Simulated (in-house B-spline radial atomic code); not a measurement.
# Cm³⁸⁺: excited configurations

Aim: the energies of several excited configurations of Cm³⁸⁺ above a reference configuration, each from its own self-consistent run.

Program: in-house B-spline radial atomic code version 1. Level of theory: Dirac-Hartree-Fock, average of configuration, Fermi nucleus, basis-set limit. These are calculated values, not measurements, unless marked.

## 1. The system

```
element       : curium (Z = 96)
charge        : +38
electrons     : 58
configuration : [Kr] 4d10 4f12
Hamiltonian   : Dirac-Coulomb
nucleus       : Fermi, rms radius 5.815 fm
```

Outer shells as boxes (Hund's rule):

[Kr] 4d10 4f12
```
[Kr] core
4d [↑↓][↑↓][↑↓][↑↓][↑↓]
4f [↑↓][↑↓][↑↓][↑↓][↑↓][↑ ][↑ ]
```

The boxes draw the filling by Hund's rule, which heavy ions in jj coupling don't follow; these runs average over all states of the configuration.

The run's settings:

```ini
Z = 96
electrons = 58.0
configuration = [Kr] 4d10 4f12
hamiltonian = dirac
method = hf
spin_polarised = False
nucleus = fermi
rms_radius = 5.815319278795736
mass_number = 247
atomic_mass = 247.070352678
speed_of_light = 137.035999084
```

The reference is known from an earlier run: -30566.553142 hartree in all. Up to eight levels, counted from the top:

```tsv
orbital	occupation	energy (eV)	<r> (bohr)
3d5/2	6	-5370.84	0.1329
4s1/2	2	-2958.32	0.2941
4p1/2	2	-2776.76	0.2911
4p3/2	4	-2460.84	0.3238
4d3/2	4	-2173.31	0.3162
4d5/2	6	-2114.23	0.3258
4f5/2	5.14286	-1745.93	0.3043
4f7/2	6.85714	-1729.60	0.3087
```

## 2. Run with [Kr] 4d10 4f11 6p1

Changes to the settings of step 1:

```diff
@@ -2,3 +2,3 @@
 electrons = 58.0
-configuration = [Kr] 4d10 4f12
+configuration = [Kr] 4d10 4f11 6p1
 hamiltonian = dirac
```

The program writes no log. Results of the run, from its result record (rounded, main fields):

```text
{
  "status": "converged",
  "iterations": 9,
  "energy [hartree]": {"total": -30533.6631072, "kinetic": 38377.9503299, "nuclear": -76662.6941703, "coulomb": 8196.86277111, "exact_exchange": -445.782037909},
  "breit [hartree]": {"gaunt": 48.48932, "retardation": -5.05835, "frequency_dependence": -1.231882},
  "qed [hartree]": {"self_energy": 40.76195, "uehling": -10.87594, "wichmann_kroll": 0.6067229},
  "recoil [hartree]": 0.03825001,
  "total_with_corrections [hartree]": -30460.9330374,
  "orbitals [hartree, bohr; first row names the columns]": [
    ["name", "occ", "eps", "<r>"],
    ["1s1/2", 2.0, -4799.6545, 0.012807],
    ["2s1/2", 2.0, -959.56481, 0.052865],
    ["2p1/2", 2.0, -927.63091, 0.04259],
    ["2p3/2", 4.0, -753.1373, 0.053333],
    ["3s1/2", 2.0, -285.50378, 0.13751],
    ["3p1/2", 2.0, -271.01278, 0.12892],
    ["3p3/2", 4.0, -229.72688, 0.14788],
    ["3d3/2", 4.0, -207.24386, 0.12731],
    ["3d5/2", 6.0, -199.11925, 0.13285],
    ["4s1/2", 2.0, -110.11815, 0.29321],
    ["4p1/2", 2.0, -103.44449, 0.29008],
    ["4p3/2", 4.0, -91.734145, 0.3225],
    ["4d3/2", 4.0, -81.160735, 0.31462],
    ["4d5/2", 6.0, -78.964006, 0.32406],
    ["4f5/2", 4.7143, -65.569282, 0.30175],
    ["4f7/2", 6.2857, -64.958857, 0.30605],
    ["6p1/2", 0.33333, -32.069643, 0.89742],
    ["6p3/2", 0.66667, -30.145948, 0.95566]
  ],
  "sum_r [bohr^k]": {"-1": 798.7758, "1": 12.80244, "2": 4.587032},
  "energy_minus_base [hartree]": 32.8900347,
  "energy_minus_base_with_corrections [hartree]": 32.9050487
}
```

Wall time 0.96 s (1 thread, shared host).

energy_minus_base is the energy less that of the reference run.

## 3. [Kr] 4d10 4f11 8p1

Changes to the settings of step 2:

```diff
@@ -2,3 +2,3 @@
 electrons = 58.0
-configuration = [Kr] 4d10 4f11 6p1
+configuration = [Kr] 4d10 4f11 8p1
 hamiltonian = dirac
```

Main fields:

```text
{
  "status": "converged",
  "iterations": 9,
  "energy [hartree]": {"total": -30518.4561106, "kinetic": 38360.902572, "nuclear": -76597.6191727, "coulomb": 8163.84012562, "exact_exchange": -445.579635565},
  "breit [hartree]": {"gaunt": 48.46753, "retardation": -5.054924, "frequency_dependence": -1.23099},
  "qed [hartree]": {"self_energy": 40.75959, "uehling": -10.87575, "wichmann_kroll": 0.6067067},
  "recoil [hartree]": 0.03823592,
  "total_with_corrections [hartree]": -30445.7457128,
  "orbitals [hartree, bohr; first row names the columns]": [
    ["name", "occ", "eps", "<r>"],
    ["1s1/2", 2.0, -4800.3206, 0.012807],
    ["2s1/2", 2.0, -960.19301, 0.052865],
    ["2p1/2", 2.0, -928.26505, 0.04259],
    ["2p3/2", 4.0, -753.76378, 0.053332],
    ["3s1/2", 2.0, -286.09437, 0.1375],
    ["3p1/2", 2.0, -271.60485, 0.12891],
    ["3p3/2", 4.0, -230.3134, 0.14787],
    ["3d3/2", 4.0, -207.83895, 0.1273],
    ["3d5/2", 6.0, -199.71253, 0.13283],
    ["4s1/2", 2.0, -110.66563, 0.29315],
    ["4p1/2", 2.0, -103.99147, 0.29002],
    ["4p3/2", 4.0, -92.273026, 0.32239],
    ["4d3/2", 4.0, -81.705317, 0.31447],
    ["4d5/2", 6.0, -79.506243, 0.32389],
    ["4f5/2", 4.7143, -66.118144, 0.30153],
    ["4f7/2", 6.2857, -65.506769, 0.30582],
    ["8p1/2", 0.33333, -16.034316, 1.806],
    ["8p3/2", 0.66667, -15.350443, 1.8873]
  ],
  "sum_r [bohr^k]": {"-1": 798.0979, "1": 13.7215, "2": 7.463376},
  "energy_minus_base [hartree]": 48.0970313,
  "energy_minus_base_with_corrections [hartree]": 48.0923734
}
```

It took 0.99 s on 1 thread, shared host.

## 4. Run with [Kr] 4d9 4f12 6g1

Changes to the settings of step 3:

```diff
@@ -2,3 +2,3 @@
 electrons = 58.0
-configuration = [Kr] 4d10 4f11 8p1
+configuration = [Kr] 4d9 4f12 6g1
 hamiltonian = dirac
```

Main fields:

```text
{
  "status": "converged",
  "iterations": 9,
  "energy [hartree]": {"total": -30510.1898021, "kinetic": 38348.9572769, "nuclear": -76604.1620716, "coulomb": 8189.51811805, "exact_exchange": -444.503125408},
  "breit [hartree]": {"gaunt": 48.39108, "retardation": -5.043443, "frequency_dependence": -1.229973},
  "qed [hartree]": {"self_energy": 40.75682, "uehling": -10.87609, "wichmann_kroll": 0.6067224},
  "recoil [hartree]": 0.03822805,
  "total_with_corrections [hartree]": -30437.5464592,
  "orbitals [hartree, bohr; first row names the columns]": [
    ["name", "occ", "eps", "<r>"],
    ["1s1/2", 2.0, -4800.2519, 0.012807],
    ["2s1/2", 2.0, -959.98472, 0.052858],
    ["2p1/2", 2.0, -928.09549, 0.042583],
    ["2p3/2", 4.0, -753.54562, 0.053322],
    ["3s1/2", 2.0, -285.57118, 0.13746],
    ["3p1/2", 2.0, -271.10548, 0.12887],
    ["3p3/2", 4.0, -229.78416, 0.14783],
    ["3d3/2", 4.0, -207.3498, 0.12739],
    ["3d5/2", 6.0, -199.21024, 0.13295],
    ["4s1/2", 2.0, -110.07767, 0.29328],
    ["4p1/2", 2.0, -103.38107, 0.29016],
    ["4p3/2", 4.0, -91.684609, 0.32265],
    ["4d3/2", 3.6, -81.232261, 0.31455],
    ["4d5/2", 5.4, -79.039941, 0.32397],
    ["4f5/2", 5.1429, -65.530249, 0.30199],
    ["4f7/2", 6.8571, -64.921614, 0.3063],
    ["6g7/2", 0.44444, -22.092936, 1.0514],
    ["6g9/2", 0.55556, -22.070106, 1.0534]
  ],
  "sum_r [bohr^k]": {"-1": 798.1661, "1": 12.90629, "2": 4.860297},
  "energy_minus_base [hartree]": 56.3633398,
  "energy_minus_base_with_corrections [hartree]": 56.291627
}
```

Run time: 1.1 s. Hardware: 1 thread, shared host.

## 5. Configuration [Kr] 4d9 4f12 6d1

Changes to the settings of step 4:

```diff
@@ -2,3 +2,3 @@
 electrons = 58.0
-configuration = [Kr] 4d9 4f12 6g1
+configuration = [Kr] 4d9 4f12 6d1
 hamiltonian = dirac
```

Main fields:

```text
{
  "status": "converged",
  "iterations": 9,
  "energy [hartree]": {"total": -30515.6890666, "kinetic": 38354.8772607, "nuclear": -76619.658826, "coulomb": 8193.59519581, "exact_exchange": -444.502697144},
  "breit [hartree]": {"gaunt": 48.40655, "retardation": -5.045968, "frequency_dependence": -1.229976},
  "qed [hartree]": {"self_energy": 40.75653, "uehling": -10.87591, "wichmann_kroll": 0.6067121},
  "recoil [hartree]": 0.03823106,
  "total_with_corrections [hartree]": -30443.0328881,
  "orbitals [hartree, bohr; first row names the columns]": [
    ["name", "occ", "eps", "<r>"],
    ["1s1/2", 2.0, -4800.0874, 0.012807],
    ["2s1/2", 2.0, -959.83643, 0.052859],
    ["2p1/2", 2.0, -927.94189, 0.042584],
    ["2p3/2", 4.0, -753.39871, 0.053323],
    ["3s1/2", 2.0, -285.48357, 0.13748],
    ["3p1/2", 2.0, -271.01243, 0.12889],
    ["3p3/2", 4.0, -229.70266, 0.14785],
    ["3d3/2", 4.0, -207.25623, 0.12741],
    ["3d5/2", 6.0, -199.12025, 0.13297],
    ["4s1/2", 2.0, -110.04639, 0.29331],
    ["4p1/2", 2.0, -103.34878, 0.29019],
    ["4p3/2", 4.0, -91.654964, 0.32269],
    ["4d3/2", 3.6, -81.201872, 0.31457],
    ["4d5/2", 5.4, -79.010442, 0.32399],
    ["4f5/2", 5.1429, -65.493026, 0.30206],
    ["4f7/2", 6.8571, -64.885108, 0.30636],
    ["6d3/2", 0.4, -27.808448, 0.98694],
    ["6d5/2", 0.6, -27.428048, 1.0015]
  ],
  "sum_r [bohr^k]": {"-1": 798.3275, "1": 12.85099, "2": 4.713169},
  "energy_minus_base [hartree]": 50.8640753,
  "energy_minus_base_with_corrections [hartree]": 50.8051981
}
```

It took 0.99 s on 1 thread, shared host.

## 6. [Kr] 4d10 4f11 8d1

Changes to the settings of step 5:

```diff
@@ -2,3 +2,3 @@
 electrons = 58.0
-configuration = [Kr] 4d9 4f12 6d1
+configuration = [Kr] 4d10 4f11 8d1
 hamiltonian = dirac
```

Main fields:

```text
{
  "status": "converged",
  "iterations": 9,
  "energy [hartree]": {"total": -30517.2755427, "kinetic": 38358.8264251, "nuclear": -76592.9436051, "coulomb": 8162.41080126, "exact_exchange": -445.569163955},
  "breit [hartree]": {"gaunt": 48.4615, "retardation": -5.054126, "frequency_dependence": -1.23046},
  "qed [hartree]": {"self_energy": 40.75805, "uehling": -10.87556, "wichmann_kroll": 0.6066931},
  "recoil [hartree]": 0.03823354,
  "total_with_corrections [hartree]": -30444.5712031,
  "orbitals [hartree, bohr; first row names the columns]": [
    ["name", "occ", "eps", "<r>"],
    ["1s1/2", 2.0, -4800.3614, 0.012807],
    ["2s1/2", 2.0, -960.21754, 0.052864],
    ["2p1/2", 2.0, -928.29131, 0.042589],
    ["2p3/2", 4.0, -753.78779, 0.053332],
    ["3s1/2", 2.0, -286.11722, 0.1375],
    ["3p1/2", 2.0, -271.62695, 0.12891],
    ["3p3/2", 4.0, -230.33598, 0.14788],
    ["3d3/2", 4.0, -207.86234, 0.1273],
    ["3d5/2", 6.0, -199.73603, 0.13283],
    ["4s1/2", 2.0, -110.68942, 0.29315],
    ["4p1/2", 2.0, -104.01499, 0.29002],
    ["4p3/2", 4.0, -92.296618, 0.3224],
    ["4d3/2", 4.0, -81.731097, 0.31447],
    ["4d5/2", 6.0, -79.532036, 0.32389],
    ["4f5/2", 4.7143, -66.143403, 0.30153],
    ["4f7/2", 6.2857, -65.53207, 0.30582],
    ["8d3/2", 0.4, -14.482895, 1.951],
    ["8d5/2", 0.6, -14.34115, 1.9709]
  ],
  "sum_r [bohr^k]": {"-1": 798.0492, "1": 13.82431, "2": 7.915884},
  "energy_minus_base [hartree]": 49.2775992,
  "energy_minus_base_with_corrections [hartree]": 49.2668831
}
```

It took 1 s on 1 thread, shared host.

## 7. The excitation energies

| net move | configuration | energy above the reference (eV) | with Breit, QED, recoil (eV) | largest <r> (bohr) |
| --- | --- | --- | --- | --- |
| 4f → 6p | [Kr] 4d10 4f11 6p1 | 894.98 | 895.39 | 0.956 |
| 4f → 8p | [Kr] 4d10 4f11 8p1 | 1308.79 | 1308.66 | 1.89 |
| 4f → 8d | [Kr] 4d10 4f11 8d1 | 1340.91 | 1340.62 | 1.97 |
| 4d → 6d | [Kr] 4d9 4f12 6d1 | 1384.08 | 1382.48 | 1.00 |
| 4d → 6g | [Kr] 4d9 4f12 6g1 | 1533.72 | 1531.77 | 1.05 |

Quantum defects of the promoted electron, δ = n − ζ/√(−2ε) with ζ = 39 and ε its orbital energy in hartree:

| promotion | δ |
| --- | --- |
| 4f → 6p | 1.030 |
| 4f → 8p | 1.013 |
| 4f → 8d | 0.732 |
| 4d → 6d | 0.749 |
| 4d → 6g | 0.131 |

What this shows: The energies run from 894.98 eV (4f → 6p) to 1533.72 eV (4d → 6g). Two partly filled shells share a symmetry and can mix in the average, which may lower the energy, for: 4d → 6d. These are averages over configurations, without correlation, not spectroscopic levels.
